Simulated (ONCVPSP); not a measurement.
# Pseudopotential generation for arsenic: ONCV, PBEsol

Do these settings give a usable potential? It is generated, then checked for transferability, scattering, ghosts and hardness.

Method: ONCVPSP 4.0.1, PBEsol, scalar-relativistic.

### 1 The design

Typed settings, in words:

| Property | Result |
| --- | --- |
| element | arsenic (As, Z = 33) |
| type | optimised norm-conserving Vanderbilt (ONCV) |
| frozen core | [Ne] |
| valence charge | 23 |
| reference configuration | 3s2 3p6 3d10 4s2 4p3 |
| partial waves | 3s+4s: rc 1.15 bohr, ncon 4, nbas 7, qcut 12.4 1/bohr, 3 projectors, debl 2.1 Ha; 3p+4p: rc 1.20 bohr, ncon 3, nbas 8, qcut 9.7 1/bohr, 2 projectors; 3d: rc 1.15 bohr, ncon 4, nbas 9, qcut 15.5 1/bohr, 1 projector |
| local potential | polynomial inside 1.05 bohr (lpopt 5, dvloc0 4 Ha) |
| core correction | not asked for |

The outer shells as boxes (Hund's rule for the drawing; the calculation is spin-unpolarised):

```
[Ne] core
3s [↑↓]
3p [↑↓][↑↓][↑↓]
3d [↑↓][↑↓][↑↓][↑↓][↑↓]
4s [↑↓]
4p [↑ ][↑ ][↑ ]
```

### 2 The generation run

Contents of As.dat:

```
# ATOM AND REFERENCE CONFIGURATION
# atsym  z   nc   nv     iexc    psfile
  As 33.00    3    5  -116133      upf
#
#   n    l    f
    1    0    2.00
    2    0    2.00
    2    1    6.00
    3    0    2.00
    3    1    6.00
    3    2   10.00
    4    0    2.00
    4    1    3.00
#
# PSEUDOPOTENTIAL AND OPTIMIZATION
# lmax
    2
#
#   l,   rc,      ep,       ncon, nbas, qcut
    0    1.15    0.00    4    7   12.40
    1    1.20    0.00    3    8    9.70
    2    1.15    0.00    4    9   15.50
#
# LOCAL POTENTIAL
# lloc, lpopt,  rc(5),   dvloc0
    4    5    1.05    4.00
#
# VANDERBILT-KLEINMAN-BYLANDER PROJECTORs
# l, nproj, debl
    0    3    2.10
    1    2    2.60
    2    1    1.10
#
# MODEL CORE CHARGE
# icmod, fcfact, rcfact
    0    0.00    0.00
#
# LOG DERIVATIVE ANALYSIS
# epsh1, epsh2, depsh
   -8.00    5.00    0.04
#
# OUTPUT GRID
# rlmax, drl
    6.00    0.01
#
# TEST CONFIGURATIONS
# ncnf
    4
# nvcnf
#   n    l    f
    5
    3    0    2.00
    3    1    6.00
    3    2   10.00
    4    0    2.00
    4    1    2.00
#
    5
    3    0    2.00
    3    1    6.00
    3    2   10.00
    4    0    2.00
    4    1    1.00
#
    5
    3    0    2.00
    3    1    6.00
    3    2   10.00
    4    0    2.00
    4    1    0.00
#
    5
    3    0    2.00
    3    1    6.00
    3    2   10.00
    4    0    2.00
    4    1    2.50
#
```

Launch:

```
$ oncvpsp.x < As.dat > As.out
```

The output, As.out (without the consistency checks and plot data):

```text
ONCVPSP  (Optimized Norm-Conservinng Vanderbilt PSeudopotential)
scalar-relativistic version 4.0.1

#   n    l    f        energy (Ha)
    1    0    2.00    -4.3033646E+02
    2    0    2.00    -5.4593339E+01
    2    1    6.00    -4.7884185E+01
    3    0    2.00    -6.9789104E+00
    3    1    6.00    -4.9048089E+00
    3    2   10.00    -1.4935959E+00
    4    0    2.00    -5.3298506E-01
    4    1    3.00    -1.9096982E-01

Reference configufation results
  iterations    24
  all-electron total energy (Ha)   -2.25920662D+03

Begin loop to  construct optimized pseudo wave functions
and semi-local pseudopoentials for all angular momenta

   Wellstate for l =  0  n =  5
     eigenvalue =   1.5670
     asymptotic potential =   2.0670
     half-point radius =  2.5297

Calculating optimized projector #   1

 for l=   0

    Fraction of norm inside rc  0.979979
    Optimizing pswf for qcut=  12.42 a_B^-1,  ecut=  77.10 Ha
    Residual kinetic energy error=  1.37D-07 Ha

    Energy error per electron        Cutoff
         Ha          eV             Ha
         0.01000     0.27211       18.33
         0.00100     0.02721       41.84
         0.00010     0.00272       53.47
         0.00001     0.00027       62.13

Calculating optimized projector #   2

 for l=   0

    Fraction of norm inside rc  0.104285
    Optimizing pswf for qcut=  12.42 a_B^-1,  ecut=  77.10 Ha
    Residual kinetic energy error=  4.10D-07 Ha

    Energy error per electron        Cutoff
         Ha          eV             Ha
         0.01000     0.27211       15.91
         0.00100     0.02721       43.13
         0.00010     0.00272       56.54
         0.00001     0.00027       66.22

Calculating optimized projector #   3

 for l=   0

    Fraction of norm inside rc  0.085441
    Optimizing pswf for qcut=  12.42 a_B^-1,  ecut=  77.10 Ha
    Residual kinetic energy error=  7.51D-07 Ha

    Energy error per electron        Cutoff
         Ha          eV             Ha
         0.01000     0.27211       16.66
         0.00100     0.02721       45.26
         0.00010     0.00272       58.81
         0.00001     0.00027       68.21

Calculating optimized projector #   1

 for l=   1

    Fraction of norm inside rc  0.974477
    Optimizing pswf for qcut=   9.72 a_B^-1,  ecut=  47.19 Ha
    Residual kinetic energy error=  1.18D-04 Ha

    Energy error per electron        Cutoff
         Ha          eV             Ha
         0.01000     0.27211       35.42
         0.00100     0.02721       41.76
         0.00010     0.00272       49.22
         0.00001     0.00027      193.20

Calculating optimized projector #   2

 for l=   1

    Fraction of norm inside rc  0.054605
    Optimizing pswf for qcut=   9.72 a_B^-1,  ecut=  47.19 Ha
    Residual kinetic energy error=  5.81D-05 Ha

    Energy error per electron        Cutoff
         Ha          eV             Ha
         0.01000     0.27211       29.94
         0.00100     0.02721       38.56
         0.00010     0.00272       45.52
         0.00001     0.00027       91.47

Calculating optimized projector #   1

 for l=   2

    Fraction of norm inside rc  0.904882
    Optimizing pswf for qcut=  15.50 a_B^-1,  ecut= 120.19 Ha
    Residual kinetic energy error=  1.97D-07 Ha

    Energy error per electron        Cutoff
         Ha          eV             Ha
         0.01000     0.27211       76.91
         0.00100     0.02721       89.77
         0.00010     0.00272       99.78
         0.00001     0.00027      108.19

Construct Vanderbilt / Kleinmman-Bylander projectors

B matrix Hermiticity error, ll=   0
   1   2    1.3068E-03
   1   3   -1.5001E-03
   2   3    1.4494E-04

  Orthonormal projector coefficients  1.3946E+01 -3.2979E+00  1.0796E+00

B matrix Hermiticity error, ll=   1
   1   2    6.4611E-04

  Orthonormal projector coefficients -7.9927E+00 -2.3655E+00

Pseudoatom total energy -321.524779

Diagnostic tests using Vanderbilt-Kleinman-Bylander pseudopotentials
  1 or more projectors used as specified by nproj input data

   l    rcore       rmatch      e in        delta e   norm test  slope test

   0   1.1536175   1.1886438  -6.9789104   0.0000253   1.0003577   1.0003144
   0   1.1536175   1.1886438  -0.5329851   0.0000293   1.0000854   1.0000084
   0   1.1536175   1.1886438   1.5670149   0.0003307   1.0003215   1.0003215

   1   1.2029503   1.2394745  -4.9048089  -0.0000460   1.0003070   1.0002843
   1   1.2029503   1.2394745  -0.1909698   0.0000050   1.0000277   1.0000576

   2   1.1536175   1.1886438  -1.4935959  -0.0000094   0.9999886   1.0000152

 Testing for bound ghosts
   n   l    E NL Schr. Eq   E Basis Diag.   E Cutoff

   1   0       -6.978885       -6.978885    199.15
   2   0       -0.532956       -0.461769    199.15

   2   1       -4.904855       -4.904802    210.75
   3   1       -0.190965       -0.050718    210.75

   3   2       -1.493605       -1.493354    259.61

 Testing for highly-localized positive-energy ghosts
       l    <radius>/rc     E Basis Diag.   E Cutoff

Test configuration 0

   n   l     f        eae           eps        diff
   1   0  2.0000 -430.33645609
   2   0  2.0000  -54.59333899
   2   1  6.0000  -47.88418540
   3   0  2.0000   -6.97891045   -6.97888513    2.53D-05
   3   1  6.0000   -4.90480894   -4.90485495   -4.60D-05
   3   2 10.0000   -1.49359592   -1.49360532   -9.41D-06
   4   0  2.0000   -0.53298506   -0.53295571    2.93D-05
   4   1  3.0000   -0.19096982   -0.19096481    5.01D-06

    Total energies and differences
      AE_ref= -2.25920662D+03  AE_tst= -2.25920662D+03  dif=  0.00D+00
      PS_ref= -3.21524779D+02  PS_tst= -3.21524779D+02  dif=  4.72D-10
      PSP excitation error= -4.72D-10

Test configuration 1

   n   l     f        eae           eps        diff
   1   0  2.0000 -430.70007122
   2   0  2.0000  -54.95402540
   2   1  6.0000  -48.24525576
   3   0  2.0000   -7.33851464   -7.33865706   -1.42D-04
   3   1  6.0000   -5.26437289   -5.26446853   -9.56D-05
   3   2 10.0000   -1.85242548   -1.85254051   -1.15D-04
   4   0  2.0000   -0.85928805   -0.85926316    2.49D-05
   4   1  2.0000   -0.49084431   -0.49083550    8.81D-06

    Total energies and differences
      AE_ref= -2.25920662D+03  AE_tst= -2.25887006D+03  dif=  3.37D-01
      PS_ref= -3.21524779D+02  PS_tst= -3.21188179D+02  dif=  3.37D-01
      PSP excitation error= -4.07D-05

Test configuration 2

   n   l     f        eae           eps        diff
   1   0  2.0000 -431.13499770
   2   0  2.0000  -55.38271398
   2   1  6.0000  -48.67472718
   3   0  2.0000   -7.76472608   -7.76540370   -6.78D-04
   3   1  6.0000   -5.69044012   -5.69072098   -2.81D-04
   3   2 10.0000   -2.27687320   -2.27726377   -3.91D-04
   4   0  2.0000   -1.23077025   -1.23076831    1.94D-06
   4   1  1.0000   -0.83408751   -0.83407447    1.30D-05

    Total energies and differences
      AE_ref= -2.25920662D+03  AE_tst= -2.25821072D+03  dif=  9.96D-01
      PS_ref= -3.21524779D+02  PS_tst= -3.20528748D+02  dif=  9.96D-01
      PSP excitation error= -1.28D-04

Test configuration 3

   n   l     f        eae           eps        diff
   1   0  2.0000 -431.62955638
   2   0  2.0000  -55.86714637
   2   1  6.0000  -49.16040720
   3   0  2.0000   -8.24496908   -8.24666359   -1.69D-03
   3   1  6.0000   -6.17039399   -6.17104994   -6.56D-04
   3   2 10.0000   -2.75414620   -2.75503870   -8.93D-04
   4   0  2.0000   -1.63395919   -1.63401570   -5.65D-05

    Total energies and differences
      AE_ref= -2.25920662D+03  AE_tst= -2.25719190D+03  dif=  2.01D+00
      PS_ref= -3.21524779D+02  PS_tst= -3.19509794D+02  dif=  2.01D+00
      PSP excitation error= -2.62D-04

Test configuration 4

   n   l     f        eae           eps        diff
   1   0  2.0000 -430.50826328
   2   0  2.0000  -54.76405495
   2   1  6.0000  -48.05504798
   3   0  2.0000   -7.14923565   -7.14925625   -2.06D-05
   3   1  6.0000   -5.07512448   -5.07518157   -5.71D-05
   3   2 10.0000   -1.66364365   -1.66368774   -4.41D-05
   4   0  2.0000   -0.68935536   -0.68932673    2.86D-05
   4   1  2.5000   -0.33446859   -0.33446190    6.69D-06

    Total energies and differences
      AE_ref= -2.25920662D+03  AE_tst= -2.25907588D+03  dif=  1.31D-01
      PS_ref= -3.21524779D+02  PS_tst= -3.21394015D+02  dif=  1.31D-01
      PSP excitation error= -1.75D-05
```

Run time: 3.3 s. Hardware: 1 thread of AMD EPYC 9R45, shared host.

All-electron and pseudo partial waves u(r) = r·R(r), from the program's wave files:

```
r (bohr)   3d AE   3d PS
   0.060  0.0607  0.0081
   0.120  0.2740  0.0614
   0.180  0.5489  0.1879
   0.240  0.8018  0.3895
   0.300  0.9943  0.6417
   0.360  1.1200  0.9018
   0.420  1.1852  1.1248
   0.480  1.2024  1.2760
   0.540  1.1850  1.3416
   0.600  1.1440  1.3281
   0.660  1.0879  1.2552
   0.720  1.0232  1.1501
   0.780  0.9543  1.0360
   0.840  0.8843  0.9287
   0.900  0.8154  0.8351
   0.960  0.7488  0.7555
   1.020  0.6855  0.6870
   1.080  0.6259  0.6261
   1.140  0.5704  0.5704
   1.200  0.5189  0.5189
   1.260  0.4714  0.4714
   1.320  0.4278  0.4278
   1.380  0.3879  0.3879
   1.440  0.3515  0.3515
   1.500  0.3182  0.3182
   1.560  0.2880  0.2880
```

### 3 The configuration tests of the same run

Excitation and ionisation energies from 3s2 3p6 3d10 4s2 4p3, with the error of the potential.

```csv
valence configuration,charge,ΔE all-electron (eV),error AE − PS (meV)
3s2 3p6 3d10 4s2 4p2,+1,9.158,-1.1
3s2 3p6 3d10 4s2 4p1,+2,27.100,-3.5
3s2 3p6 3d10 4s2 4p0,+3,54.823,-7.1
3s2 3p6 3d10 4s2 4p2.5,+0.5,3.558,-0.5
```

### 4 Does it scatter like the atom?

Taken from the files of the generation run. The phase is arctan(r·R′/R) of the radial function R, unwrapped, with energies in Ha. A pole is an energy at which the radial function vanishes at the test radius. The pseudo phase is shifted by a multiple of π to meet the all-electron one at the reference energy. Levels narrower than the energy grid can be missing from the poles. The last column is the largest difference on the grid between −0.5 and +0.5 Ha.

| channel | radius (bohr) | reference (Ha) | poles AE | poles PS | window around the reference with phases within 0.05 rad (Ha) | largest difference near zero (rad) |
| --- | --- | --- | --- | --- | --- | --- |
| s | 1.17 | -0.53 | -6.58 | -6.58 | the whole range | 0.000 |
| p | 1.22 | -0.19 | -4.52 | -4.52 | the whole range | 0.000 |
| d | 1.17 | -1.49 | -0.80 | -0.78 | below 0.7 | 0.035 |

Phases (rad) along the scan:

```
E (Ha)    d AE    d PS    s AE    s PS
 -7.96   1.285   1.288   0.777   0.777
 -7.24   1.264   1.268  -1.009  -1.009
 -6.52   1.238   1.243  -1.592  -1.592
 -5.80   1.205   1.211  -1.732  -1.732
 -5.08   1.159   1.167  -1.809  -1.809
 -4.36   1.088   1.100  -1.873  -1.873
 -3.64   0.966   0.984  -1.937  -1.937
 -2.92   0.684   0.715  -2.014  -2.014
 -2.20  -0.220  -0.188  -2.116  -2.116
 -1.48  -1.243  -1.243  -2.263  -2.263
 -0.76  -1.584  -1.575  -2.495  -2.495
 -0.04  -1.755  -1.731  -2.864  -2.864
  0.68  -1.892  -1.843  -3.356  -3.356
  1.40  -2.047  -1.954  -3.796  -3.795
  2.12  -2.273  -2.086  -4.084  -4.084
  2.84  -2.658  -2.273  -4.263  -4.263
  3.56  -3.252  -2.562  -4.378  -4.378
  4.28  -3.800  -2.998  -4.458  -4.458
  5.00  -4.124  -3.496  -4.517  -4.517
```

### 5 Plane-wave cutoff and ghosts

Read off the output, the cutoffs (Ha) at which the residual kinetic energy of the hardest occupied pseudo-wave falls to 1 and 0.1 mHa per electron: 90 Ha and 100 Ha.

The program's own ghost test: no bound ghost flagged; no localised positive-energy state flagged.

Cutoff (Ha) at which the first wave of each channel reaches a given error (Ha per electron):

| error | s | p | d |
| --- | --- | --- | --- |
| 1.0e-02 | 18.3 | 35.4 | 76.9 |
| 3.2e-03 | 32.9 | 38.6 | 83.7 |
| 1.0e-03 | 41.8 | 41.8 | 89.8 |
| 3.2e-04 | 48.0 | 44.4 | 95.2 |
| 1.0e-04 | 53.5 | 49.2 | 99.8 |
| 3.2e-05 | 58.0 | 119.1 | 104.5 |
| 1.0e-05 | 62.1 | 193.2 | 108.2 |

### 6 Results

```
                                                quantity                               value
  cutoffs for 1 and 0.1 mHa per electron, occupied waves                    90 Ha and 100 Ha
                                            bound ghosts                          none found
                                          GHOST(+) flags                  none at low energy
                            largest test error (AE − PS)  -7.1 meV, for 3s2 3p6 3d10 4s2 4p0
largest phase difference near zero energy, channels read                           0.035 rad
```

**Reading.** By total energies transferability is good: the largest error is 7.1 meV on 54.8 eV, for 3s2 3p6 3d10 4s2 4p0. It counts as very hard, with 90 Ha needed at the looser tolerance. At the looser tolerance the 3d wave is the slowest; 4s needs 43 Ha. The program's ghost test flags no bound state. Of the channels read, d scatters worst near zero energy, by up to 0.03 rad. All of this concerns the isolated atom, not yet a solid.
